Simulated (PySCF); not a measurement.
# SiBrF3 (SMILES F[Si](F)(F)Br): HF/6-31G(d) (spherical functions)

Aim: the vertical ionisation energy of SiBrF3 at HF/6-31G* (spherical functions), from 2 runs. The job is set up through a Python script.

The calculation is run with PySCF 2.14.0.

9 further runs of the same task are left out: 7 that didn't finish, 2 set aside as unsound or not needed.

### Step 1. Starting point

The species is SiBrF3 (5 atoms), meant as a singlet with charge 0. As SMILES, `F[Si](F)(F)Br`. The shape is that of a PBE0-D4/def2-TZVP optimisation.

Bond lengths: F1–Si2 1.568 Å, Si2–F3 1.567 Å, Si2–F4 1.567 Å, Si2–Br5 2.162 Å. Angles: F1–Si2–F3 108.3°, F1–Si2–F4 108.4°, F1–Si2–Br5 110.6°, F3–Si2–F4 108.4°, F3–Si2–Br5 110.6°, F4–Si2–Br5 110.6°.

### Step 2. A single-point energy at HF/6-31G(d) (spherical functions)

Contents of input.py:

```python
from pyscf import gto, scf

mol = gto.M(
    atom='''
F     -0.029000     0.035600     1.596600
Si     0.067100    -0.086300     0.036800
F     -0.416000    -1.518900    -0.376900
F      1.570800     0.066500    -0.378400
Br    -1.143000     1.429400    -0.919600
''',
    verbose=3,
    basis='6-31g*',
    max_memory=40,
)

myscf = scf.RHF(mol)
myscf.conv_tol = 1e-08
myscf.max_cycle = 60
myscf.direct_scf_tol = 1e-10
myscf.kernel()

e_tot = myscf.e_tot
print(f'total energy: {e_tot:.8f} hartree')
```

Run with:

```bash
OMP_NUM_THREADS=1 python input.py
```

Log:

```text
converged SCF energy = -3159.58375117375
total energy: -3159.58375117 hartree
```

It took 9.3 s on 1 thread of Arm Neoverse V2, shared host; peak memory 0.1 GiB.

### Step 3. The doublet cation

Contents of calc.py:

```python
from pyscf import gto, scf

system = gto.Mole()
system.atom = '''
F     -0.029000     0.035600     1.596600
Si     0.067100    -0.086300     0.036800
F     -0.416000    -1.518900    -0.376900
F      1.570800     0.066500    -0.378400
Br    -1.143000     1.429400    -0.919600
'''
system.max_memory = 40
system.basis = '6-31g*'
system.charge = 1
system.verbose = 3
system.spin = 1
system.build()

mf = scf.UHF(system)
mf.conv_tol = 1e-08
mf.direct_scf_tol = 1e-08
mf.max_cycle = 60
mf.kernel()

etot = mf.e_tot
print(f'total energy: {etot:.8f} hartree')
```

Run with:

```bash
OMP_NUM_THREADS=1 python calc.py
```

Log:

```text
converged SCF energy = -3159.16444488088  <S^2> = 0.75698625  2S+1 = 2.0069741
total energy: -3159.16444488 hartree
```

Wall time 9.9 s (1 thread of Arm Neoverse V2, shared host); peak memory 0.1 GiB.

### Step 4. What came out

Level: HF/6-31G* (spherical functions).

| quantity | value |
| --- | --- |
| singlet SiBrF3: total energy | -3159.58375 Eh |
| singlet SiBrF3: dipole moment | 0.56 D |
| singlet SiBrF3: HOMO energy | -12.65 eV |
| singlet SiBrF3: LUMO energy | 3.96 eV |
| singlet SiBrF3: HOMO–LUMO gap | 16.61 eV |
| doublet cation: total energy | -3159.16444 Eh |
| doublet cation: HOMO energy (highest over α and β) | -20.96 eV |
| doublet cation: LUMO energy (lowest over α and β) | -10.29 eV |
| doublet cation: ⟨S²⟩ | 0.757 |
| vertical ionisation energy (to the doublet cation) | 11.410 eV |

What this shows: Removing an electron at fixed nuclei costs 11.41 eV (263 kcal/mol). The negative HOMO energy of the first species, 12.65 eV, lies 1.24 eV above that difference.
